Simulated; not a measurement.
# YbHf: a trial structure relaxed, part 2 of 2

Aim: relax a trial structure of YbHf and see where it ends.

DFT PBE, scalar-relativistic, plane waves, PAW.

**5. Full relaxation**

The end of the coarse run is made exact in the group found at a tolerance of 0.06 Å and reduced to its primitive cell.

File input.yaml:

```yaml
crystal:
  lattice:
    - [3.1711657321, 0.0, 0.0]
    - [-1.585582866, 2.7463100836, 0.0]
    - [0.0, 0.0, 6.1615131839]
  atoms:
    - { symbol: Yb, position: [0.0, 0.0, 0.0] }
    - { symbol: Hf, position: [0.0, 0.0, 0.5] }
basis:
  ecutwfc: 420
kpoints:
  mp_grid: { grid: [24, 24, 10] }
hamiltonian:
  xc: pbe
scf:
  occupations: { method: gaussian, width: 0.1 }
output:
  forces: true
  stress: true
  eigenvalues: true
relax:
  adjacent_minimum: "off"
  f_tol: 0.01
  max_steps: 80
  cell: { stress_tol: 0.05 }
```

Run with:

```
> dft run input.yaml --threads 1 --pin off --max-ram 2560MiB --backend cpu --events-out ev --progress --plain --runs-dir out
```

What it wrote (excerpt; [...] marks lines left out):

```text
Warning: RAYON_NUM_THREADS=1 ignored (pool sized by the plan → 1); use --threads N
[...]
Pseudopotentials: kind: paw
Pseudopotential: Yb, paw, valence charge 24, recommended cutoff 420 eV (normal), Yb.paw
Pseudopotential: Hf, paw, valence charge 26, recommended cutoff 420 eV (normal), Hf.paw
Functional definition: PBE
[...]
Crystal: 2 atoms, lattice volume = 53.661 Å³
Basis set: ecut = 420 eV, 1065 PW (Γ), exchange–correlation on 48×48×90 points (8 copies of the dense FFT grid, shifted against one another)
Bands: 30, of which v1, the nominal top of the filled ones, is band 25 counted from 1 (24 counted from 0)
Symmetry: 24 space group operations
Space group: P6/mmm (ITA 191), of the structure as read, at distance tolerance 3.8e-5 Å
k-points: 366 of 5760
[...]
SCF iter   1: F=—  HF=-29515.100302 eV  |F-HF|=—  |Δ(HF+E_count)|=         —  Δρ=4.80e-3  dr2=2.91e-2  ethr=1.77e-3  ⟨swp⟩=5.4  Hψ=41552  notcnv=0
[...]
Fermi energy:    15.196012 eV
[...]
--- Forces (eV/Å), atoms counted from 1 ---
  atom   1  Yb     0.00000000     0.00000000     0.00000000
  atom   2  Hf    -0.00000000    -0.00000000     0.00000000
[...]
--- Stress (GPa, compression-positive) ---
       -0.038507      -0.000000      -0.000000
        0.000000      -0.038507      -0.000000
       -0.000000      -0.000000      -0.045855
  P = ⅓ Tr σ = -0.0410 GPa (-0.410 kbar)
--- Band table (eV; the first three rows and the last of 366) ---
[...]
--- Relaxed structure (3 steps of the walk, 3 accepted, 1 SCFs on fresh bases) ---
  F+E_penalty+E_count = -29515.09984076 eV   max|allowed force component| = 2.891e-28 eV/Å   (the final SCF, on the basis selected at the relaxed cell)
  cell:  # Å, volume = 53.8194 Å³
    - [3.1449051803370685, -2.8628502557573235e-11, 0.0]
    - [-1.5724525901437414, 2.7235677786794965, 0.0]
    - [0.0, 0.0, 6.283374926697958]
  atoms:
    - { symbol: Yb, position: [4.761120626375936e-37, 3.1959335322784493e-37, 0.0] }
    - { symbol: Hf, position: [-4.761120626375936e-37, -3.1959335322784493e-37, 0.5000000000000001] }
```

Wall time 2 min (1 thread of Arm Neoverse V2, shared host); peak memory 0.71 GiB.

The steps of the relaxation:

| step | E - E(step 1) (eV/cell) | largest force component (eV/Å) | pressure (GPa) | volume (Å³) |
| --- | --- | --- | --- | --- |
| 1 | 0.0000 | 0.0000 | -0.15 | 53.66 |
| 2 | -0.0087 | 0.0000 | 0.14 | 53.59 |
| 3 | -0.0088 | 0.0000 | -0.04 | 53.82 |
| 4 | -0.0088 | 0.0000 | -0.04 | 53.82 |

Step 1 is the start. Step 4 repeats the geometry before it on a plane-wave basis chosen anew for that cell, so its energy need not be comparable with the rows above.

|  | before | after | change |
| --- | --- | --- | --- |
| a (Å) | 3.171 | 3.145 | -0.8 % |
| b (Å) | 3.171 | 3.145 | -0.8 % |
| c (Å) | 6.162 | 6.283 | +2.0 % |
| volume (Å³/atom) | 26.83 | 26.91 | +0.3 % |
| shortest distance (Å) | 3.081 | 3.142 | +2.0 % |
| space group (0.01 Å) | P6/mmm | P6/mmm | same |

Forces and stress were held to the start's 24 operations: a distortion of lower symmetry was not tested.

**6. Changed: occupations.method fermi_dirac, occupations.width 0.3**

File input.yaml:

```yaml
crystal:
  lattice:
    - [3.1449051803, 0.0, 0.0]
    - [-1.5724525901, 2.7235677787, 0.0]
    - [0.0, 0.0, 6.2833749267]
  atoms:
    - { symbol: Yb, position: [0.0, 0.0, 0.0] }
    - { symbol: Hf, position: [0.0, 0.0, 0.5] }
basis:
  ecutwfc: 420
kpoints:
  mp_grid: { grid: [24, 24, 10] }
hamiltonian:
  xc: pbe
scf:
  occupations: { method: fermi_dirac, width: 0.3 }
output:
  forces: true
  eigenvalues: true
  stress: true
```

Run with:

```
> dft run input.yaml --threads 1 --pin off --max-ram 2560MiB --backend cpu --events-out ev --progress --plain --runs-dir out
```

What it wrote (excerpt; [...] marks lines left out):

```text
Warning: RAYON_NUM_THREADS=1 ignored (pool sized by the plan → 1); use --threads N
band count auto-derived: 32 (N_el = 50.0; filled up to band 25; 30 by the electrons, moments and atoms)
[...]
Pseudopotentials: kind: paw
Pseudopotential: Yb, paw, valence charge 24, recommended cutoff 420 eV (normal), Yb.paw
Pseudopotential: Hf, paw, valence charge 26, recommended cutoff 420 eV (normal), Hf.paw
Functional definition: PBE
[...]
Crystal: 2 atoms, lattice volume = 53.819 Å³
Basis set: ecut = 420 eV, 1053 PW (Γ), exchange–correlation on 48×48×90 points (8 copies of the dense FFT grid, shifted against one another)
Bands: 32, of which v1, the nominal top of the filled ones, is band 25 counted from 1 (24 counted from 0)
Symmetry: 24 space group operations
Space group: P6/mmm (ITA 191), of the structure as read, at distance tolerance 3.8e-5 Å
k-points: 366 of 5760
[...]
SCF iter   1: F=—  HF=-29515.865328 eV  |F-HF|=—  |Δ(HF+E_count)|=         —  Δρ=9.19e-2  dr2=4.86e0  ethr=1.77e-3  ⟨swp⟩=4.9  Hψ=42710  notcnv=0
[...]
SCF iter  11: F=-29515.691883 eV  HF=-29515.691883 eV  |F-HF|=1.03e-7  |Δ(HF+E_count)|=   3.81e-8  Δρ=1.02e-5  dr2=5.41e-8  ethr=1.04e-10  ⟨swp⟩=5.9  Hψ=50414  notcnv=0
[...]
SCF converged after 11 iterations
Free energy (F): -29515.691883 eV
[...]
E sigma→0 (E₀):  -29515.081215 eV
Entropy (-TS):   -1.221336 eV (-610.668 meV/atom)
Fermi energy:    15.248389 eV
[...]
--- Forces (eV/Å), atoms counted from 1 ---
  atom   1  Yb     0.00000000     0.00000000     0.00000000
  atom   2  Hf    -0.00000000    -0.00000000     0.00000000
[...]
--- Stress (GPa, compression-positive) ---
        1.790557       0.000000      -0.000000
        0.000000       1.790557       0.000000
       -0.000000       0.000000       0.174401
  P = ⅓ Tr σ = 1.2518 GPa (12.518 kbar)
--- Band table (eV; the first three rows and the last of 366) ---
[...]
```

It took 35 s on 1 thread of Arm Neoverse V2, shared host; peak memory 0.69 GiB.

| run | ending | energy change | pressure (GPa) | gap (eV) | force (eV/Å) | cycles | time |
| --- | --- | --- | --- | --- | --- | --- | --- |
| step 5 | converged | 0 | 0.0 | 0.00 | 0.00 | - | 2 min |
| variant | converged | +6.6 meV/atom (σ→0) | 1.3 | 0.00 | 0.00 | 11 | 35 s |

Changing the smearing moves the energy by +6.6 meV/atom (σ→0 values), and the pressure goes from 0.0 to 1.3 GPa. The variant is not converged in its settings.

**7. Summary of results**

This closing draws on all 2 parts. Changes of volume or cell count from the first structure of part 1.

```
                              quantity                                                                       value
symmetry at the end (tolerance 0.05 Å)                                                space group P6/mmm (No. 191)
                     conventional cell  a = 3.145 Å, b = 3.145 Å, c = 6.283 Å, α = 90.00°, β = 90.00°, γ = 120.00°
                                volume                                                               26.91 Å³/atom
              energy over the elements                                                               +0.65 eV/atom
                       gap on the mesh                                                                none (metal)
```

What this shows: The space group P6/mmm (No. 191) is kept, and the volume per atom grows by 17.4 % from the first guess. With a positive formation energy it can't be a ground state. No finished test with a distortion of lower symmetry is shown, so the end may be a saddle point. Spin-orbit coupling is left out for Hf, Yb. Where the f shell of Ce or Yb is open, it has no Hubbard U here, which places its levels poorly. Other magnetic orders were not searched.
